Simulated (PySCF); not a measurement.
# CoCl4−: ligand-field states, part 2 of 2

PySCF 2.14.0. Atoms count from 0.

## 5. Ligand-field states: state-averaged CASSCF (bond length × 1.04) in water

What the job is given:

```
{"job": {"kind": "lf", "basis": {"metal": "x2c-TZVPall", "ligand": "x2c-SVPall"}, "nevpt": true, "solvent": "water", "reuse": true}, "charge": -1, "metal": "Co", "open_shell": "d6"}
Co     0.000000     0.000000     0.000000
Cl     1.320977     1.320977     1.320978
Cl    -1.320977    -1.320977     1.320978
Cl    -1.320977     1.320977    -1.320978
Cl     1.320977    -1.320977    -1.320978
```

Method: state-averaged CASSCF of the metal d shell, SC-NEVPT2 on the averaged canonical orbitals, state-interaction spin-orbit coupling.

Output:

```text
basis functions 120, electrons 96, active (6e, 5o)
start from the orbitals of the previous structure
stage 1: DIIS on the effective Fock matrix, level shift 0.30
cycle   1  E = -3233.4584932254  dE = -3.233e+03  max|g| = 3.719e+00
cycle   2  E = -3234.8174533311  dE = -1.359e+00  max|g| = 3.298e-01
cycle   3  E = -3234.3707025390  dE =  4.468e-01  max|g| = 4.979e-01
cycle   4  E = -3234.8477852660  dE = -4.771e-01  max|g| = 2.650e-01
cycle   5  E = -3234.0776718204  dE =  7.701e-01  max|g| = 7.478e-01
cycle   6  E = -3234.0209945479  dE =  5.668e-02  max|g| = 7.705e-01
cycle   7  E = -3232.8954172757  dE =  1.126e+00  max|g| = 1.225e+00
cycle   8  E = -3233.8536385968  dE = -9.582e-01  max|g| = 8.020e-01
cycle   9  E = -3234.3976468926  dE = -5.440e-01  max|g| = 5.770e-01
cycle  10  E = -3234.3908520919  dE =  6.795e-03  max|g| = 6.103e-01
cycle  11  E = -3234.2130939308  dE =  1.778e-01  max|g| = 6.861e-01
cycle  12  E = -3234.4417437223  dE = -2.286e-01  max|g| = 5.624e-01
cycle  13  E = -3234.8073418572  dE = -3.656e-01  max|g| = 3.155e-01
cycle  14  E = -3234.8486205129  dE = -4.128e-02  max|g| = 2.561e-01
cycle  15  E = -3234.9610462251  dE = -1.124e-01  max|g| = 2.349e-01
stage 2: quasi-Newton rotations from the point of smallest gradient
cycle  18  E = -3235.0048573065  dE = -4.381e-02  max|g| = 4.970e-02
cycle  19  E = -3235.0053486591  dE = -4.914e-04  max|g| = 1.357e-01
cycle  20  E = -3235.0284668990  dE = -2.312e-02  max|g| = 3.107e-02
cycle  21  E = -3235.0297348236  dE = -1.268e-03  max|g| = 1.085e-02
cycle  22  E = -3235.0298278369  dE = -9.301e-05  max|g| = 2.391e-03
cycle  23  E = -3235.0298340640  dE = -6.227e-06  max|g| = 2.978e-04
cycle  24  E = -3235.0298344093  dE = -3.453e-07  max|g| = 1.107e-04
cycle  25  E = -3235.0298344575  dE = -4.822e-08  max|g| = 2.264e-05
cycle  26  E = -3235.0298344592  dE = -1.747e-09  max|g| = 1.039e-05
cycle  27  E = -3235.0298344594  dE = -1.810e-10  max|g| = 1.391e-06
converged average energy = -3235.0298344594

 mult deg   label        CASSCF/cm-1   NEVPT2/cm-1
   5   2   5E                  0.0           0.0
   5   3   5T2              2997.4        7100.8
   3   3   3T1             19472.8       14735.2
   3   3   3T1             22384.5       20175.7
   3   2   3E              21749.1       21142.0
   3   3   3T2             22675.4       21848.0
   3   1   3A2             24900.1       22822.9
   3   1   3A1             26754.4       24214.3
   1   3   1T2             30133.0       25133.9
   1   2   1E              30107.3       25944.6
   3   3   3T1             25938.0       27245.2
   3   2   3E              28397.8       27912.6
   3   3   3T2             26853.3       28367.0
   3   3   3T1             29487.8       30055.7
   1   1   1A1             33053.6       30508.2
   1   3   1T2             32647.3       30893.3
   1   1   1A2             32548.1       31610.4
   1   3   1T1             33589.7       32725.5
   3   2   3E              35708.9       33259.9
   3   3   3T2             32309.8       34721.4
   3   3   3T1             31252.6       35110.3
   1   2   1E              41642.6       35942.9
   3   3   3T2             37830.0       36398.6
   1   2   1E              37074.8       37692.4
   1   3   1T2             36220.3       38710.3
   1   1   1A1             39996.6       40429.7
   1   3   1T2             46717.6       44009.1
   1   3   1T1             40885.8       45110.5
   1   3   1T1             51054.6       47172.5
   1   3   1T2             51898.3       48334.7
   1   1   1A2             51986.3       49144.8
   1   1   1A1             46404.5       50773.1
   3   3   3T1             58732.6       51023.6
   3   1   3A2             59454.0       52733.2
   3   3   3T2             60893.9       55452.0
   1   1   1A1             65528.6       57430.1
   3   3   3T1             63467.9       58420.8
   1   3   1T1             66496.9       59135.8
   1   2   1E              67780.7       61165.4
   1   3   1T2             71790.3       67277.4
   1   3   1T2             90805.4       78152.7
   1   2   1E              92653.3       80729.0
   1   1   1A1            118147.5       99013.9

spin-orbit levels / cm-1
      0.00  x1  5E 0.99
     19.94  x3  5E 0.99
     39.65  x2  5E 0.99
     63.91  x3  5E 1.00
     88.44  x1  5E 1.00
   6822.90  x3  5T2 1.00
   7069.36  x3  5T2 1.00
   7075.51  x2  5T2 0.99
   7405.95  x3  5T2 1.00
   7416.72  x3  5T2 0.99
   7429.37  x1  5T2 0.99
  14728.98  x1  3T1 0.99
  14785.52  x3  3T1 0.99
  14788.62  x3  3T1 0.99
  14830.30  x2  3T1 0.99
  19775.35  x3  3T1 0.99
  19787.72  x2  3T1 0.99
  20766.21  x3  3T1 0.98
  21170.54  x3  3E 0.98
  21203.22  x3  3E 0.98
  21223.35  x1  3T1 0.98
  21710.34  x1  3T2 1.00
  21736.85  x3  3T2 0.94
  21882.55  x2  3T2 0.96
  22059.52  x3  3T2 0.99
  22868.50  x3  3A2 0.94 3T2 0.03
```

Run time: 9.2 s. Hardware: 1 thread of Arm Neoverse V1, shared host; peak memory 0.33 GiB.

From this job:

| quantity | value |
| --- | --- |
| spin-orbit constant ζ | 511 cm⁻¹ |

Powder susceptibility:

| T (K) | χT (cm³ K/mol) | μ(eff) |
| --- | --- | --- |
| 2 | 0.473 | 1.94 |
| 20 | 2.785 | 4.72 |
| 100 | 3.218 | 5.07 |
| 300 | 3.245 | 5.09 |

## 6. Ligand-field states: state-averaged CASSCF (bond length × 1.08) in water

What the job is given:

```
{"job": {"kind": "lf", "basis": {"metal": "x2c-TZVPall", "ligand": "x2c-SVPall"}, "nevpt": true, "solvent": "water", "reuse": true}, "charge": -1, "metal": "Co", "open_shell": "d6"}
Co     0.000000     0.000000     0.000000
Cl     1.371784     1.371784     1.371785
Cl    -1.371784    -1.371784     1.371785
Cl    -1.371784     1.371784    -1.371785
Cl     1.371784    -1.371784    -1.371785
```

Method: state-averaged CASSCF of the metal d shell, SC-NEVPT2 on the averaged canonical orbitals, state-interaction spin-orbit coupling.

Output:

```text
basis functions 120, electrons 96, active (6e, 5o)
start from the orbitals of the previous structure
stage 1: DIIS on the effective Fock matrix, level shift 0.30
cycle   1  E = -3234.7574062829  dE = -3.235e+03  max|g| = 1.224e+00
cycle   2  E = -3234.9030889156  dE = -1.457e-01  max|g| = 1.277e-01
cycle   3  E = -3234.3151951554  dE =  5.879e-01  max|g| = 6.602e-01
cycle   4  E = -3234.0282846277  dE =  2.869e-01  max|g| = 7.287e-01
cycle   5  E = -3234.5266810101  dE = -4.984e-01  max|g| = 5.479e-01
cycle   6  E = -3233.5622463481  dE =  9.644e-01  max|g| = 1.099e+00
cycle   7  E = -3234.5046850124  dE = -9.424e-01  max|g| = 5.584e-01
cycle   8  E = -3233.4754410923  dE =  1.029e+00  max|g| = 1.182e+00
cycle   9  E = -3232.4267997778  dE =  1.049e+00  max|g| = 1.589e+00
cycle  10  E = -3231.3182466506  dE =  1.109e+00  max|g| = 1.989e+00
cycle  11  E = -3231.0123369324  dE =  3.059e-01  max|g| = 2.136e+00
cycle  12  E = -3230.8136274129  dE =  1.987e-01  max|g| = 2.264e+00
cycle  13  E = -3230.7196226527  dE =  9.400e-02  max|g| = 2.319e+00
cycle  14  E = -3230.7449806926  dE = -2.536e-02  max|g| = 2.306e+00
cycle  15  E = -3230.7950355094  dE = -5.005e-02  max|g| = 2.286e+00
stage 2: quasi-Newton rotations from the point of smallest gradient
cycle  17  E = -3234.9991410466  dE = -9.605e-02  max|g| = 1.185e-01
cycle  19  E = -3235.0096947555  dE = -1.055e-02  max|g| = 5.047e-02
cycle  20  E = -3235.0142196931  dE = -4.525e-03  max|g| = 1.325e-02
cycle  21  E = -3235.0146400320  dE = -4.203e-04  max|g| = 4.957e-03
cycle  22  E = -3235.0146870964  dE = -4.706e-05  max|g| = 2.167e-03
cycle  23  E = -3235.0146950047  dE = -7.908e-06  max|g| = 7.335e-04
cycle  24  E = -3235.0146956472  dE = -6.425e-07  max|g| = 2.362e-04
cycle  25  E = -3235.0146957220  dE = -7.478e-08  max|g| = 6.152e-05
cycle  26  E = -3235.0146957273  dE = -5.319e-09  max|g| = 2.452e-05
cycle  27  E = -3235.0146957280  dE = -7.517e-10  max|g| = 6.489e-06
converged average energy = -3235.0146957280

 mult deg   label        CASSCF/cm-1   NEVPT2/cm-1
   5   2   5E                  0.0           0.0
   5   3   5T2              2428.0        6567.1
   3   3   3T1             20183.9       15772.8
   3   3   3T1             22692.4       20687.8
   3   2   3E              21987.1       21462.2
   3   3   3T2             22894.5       22368.8
   3   1   3A2             25122.6       23084.0
   3   1   3A1             27118.1       24623.1
   1   3   1T2             30969.3       26225.8
   3   3   3T1             25836.7       26866.4
   1   2   1E              30906.8       26966.4
   3   3   3T2             26704.9       28021.1
   3   2   3E              28546.5       28125.3
   3   3   3T1             29422.6       29963.9
   1   3   1T2             33125.1       31352.3
   1   1   1A1             33547.1       31374.8
   1   1   1A2             32927.9       32071.9
   1   3   1T1             33921.2       33204.0
   3   2   3E              36002.3       33467.4
   3   3   3T1             30595.9       34489.2
   3   3   3T2             32002.8       34518.3
   1   2   1E              42236.7       36223.9
   3   3   3T2             37978.8       36678.1
   1   2   1E              37112.2       37945.7
   1   3   1T2             36116.9       38618.2
   1   1   1A1             40021.1       40581.1
   1   3   1T2             46774.0       44125.3
   1   3   1T1             40394.4       44746.5
   1   3   1T1             51457.3       47539.8
   1   3   1T2             52214.7       48644.3
   1   1   1A2             52270.5       49411.0
   1   1   1A1             45737.7       50236.8
   3   3   3T1             59421.2       51635.2
   3   1   3A2             59854.1       53042.6
   3   3   3T2             61228.4       55593.8
   1   1   1A1             66331.9       57893.9
   3   3   3T1             63803.7       58785.4
   1   3   1T1             67239.3       59781.8
   1   2   1E              68395.2       61711.4
   1   3   1T2             71987.0       67417.3
   1   3   1T2             91819.4       79018.2
   1   2   1E              93515.2       81467.0
   1   1   1A1            119461.5      100086.2

spin-orbit levels / cm-1
      0.00  x1  5E 0.99
     20.63  x3  5E 0.99
     41.05  x2  5E 0.99
     66.34  x3  5E 1.00
     91.95  x1  5E 1.00
   6285.23  x3  5T2 1.00
   6538.78  x3  5T2 1.00
   6546.79  x2  5T2 0.99
   6884.13  x3  5T2 1.00
   6897.28  x3  5T2 0.99
   6912.66  x1  5T2 0.99
  15718.25  x1  3T1 0.99
  15796.67  x3  3T1 0.99
  15853.13  x3  3T1 0.99
  15899.61  x2  3T1 0.99
  20278.25  x3  3T1 0.99
  20285.84  x2  3T1 0.99
  21282.31  x3  3T1 0.97
  21498.40  x3  3E 0.98
  21525.61  x3  3E 0.97
  21739.20  x1  3T1 0.98
  22226.55  x1  3T2 1.00
  22260.44  x3  3T2 0.94 3A2 0.03
  22406.92  x2  3T2 0.96
  22576.96  x3  3T2 0.99
  23145.20  x3  3A2 0.94 3T2 0.04
```

Run time: 9.3 s. Hardware: 1 thread of Arm Neoverse V1, shared host; peak memory 0.33 GiB.

Key values:

| quantity | value |
| --- | --- |
| spin-orbit constant ζ | 518 cm⁻¹ |

Powder susceptibility:

| T (K) | χT (cm³ K/mol) | μ(eff) |
| --- | --- | --- |
| 2 | 0.462 | 1.92 |
| 20 | 2.789 | 4.72 |
| 100 | 3.243 | 5.09 |
| 300 | 3.272 | 5.12 |

## 7. Ligand field across the series

From the NEVPT2 states (cm⁻¹; the spread is that of the fitted one-electron ligand-field levels):

| step | setting | ground state | next state | orbital spread | Racah B | ζ | μ(eff), 300 K |
| --- | --- | --- | --- | --- | --- | --- | --- |
| 2 | as given | 5E | 5T2 at 7860 | 7160 | 904 | 502 | 5.07 |
| 3 | bond length × 0.92 | 5E | 3T1 at 8950 | 9388 | 867 | 473 | 5.02 |
| 4 | bond length × 0.96 | 5E | 5T2 at 8882 | 8129 | 887 | 490 | 5.04 |
| 5 | bond length × 1.04 | 5E | 5T2 at 7101 | 6412 | 917 | 511 | 5.09 |
| 6 | bond length × 1.08 | 5E | 5T2 at 6567 | 5856 | 927 | 518 | 5.12 |

## 8. Outcome

This closing draws on all 2 parts.

| quantity | value |
| --- | --- |
| spin-orbit constant ζ (step 2, state-averaged CASSCF in water) | 502 cm⁻¹ |
| ground multiplicity, μ(eff) at 300 K (step 2, 4 donors at 2.20 Å) | 5, 5.07 μB |
| ground multiplicity, μ(eff) at 300 K (step 3, 4 donors at 2.02 Å) | 5, 5.02 μB |
| ground multiplicity, μ(eff) at 300 K (step 4, 4 donors at 2.11 Å) | 5, 5.04 μB |
| ground multiplicity, μ(eff) at 300 K (step 5, 4 donors at 2.29 Å) | 5, 5.09 μB |
| ground multiplicity, μ(eff) at 300 K (step 6, 4 donors at 2.38 Å) | 5, 5.12 μB |

What this shows: In step 2, χT goes from 0.48 at 2 K to 3.21 cm³ K/mol at 300 K, as higher levels fill or mix in. The spread of the ligand-field levels runs from 5856 cm⁻¹ (bond length × 1.08) to 9388 cm⁻¹ (bond length × 0.92); μ(eff) at 300 K: 5.02 to 5.12 μB.
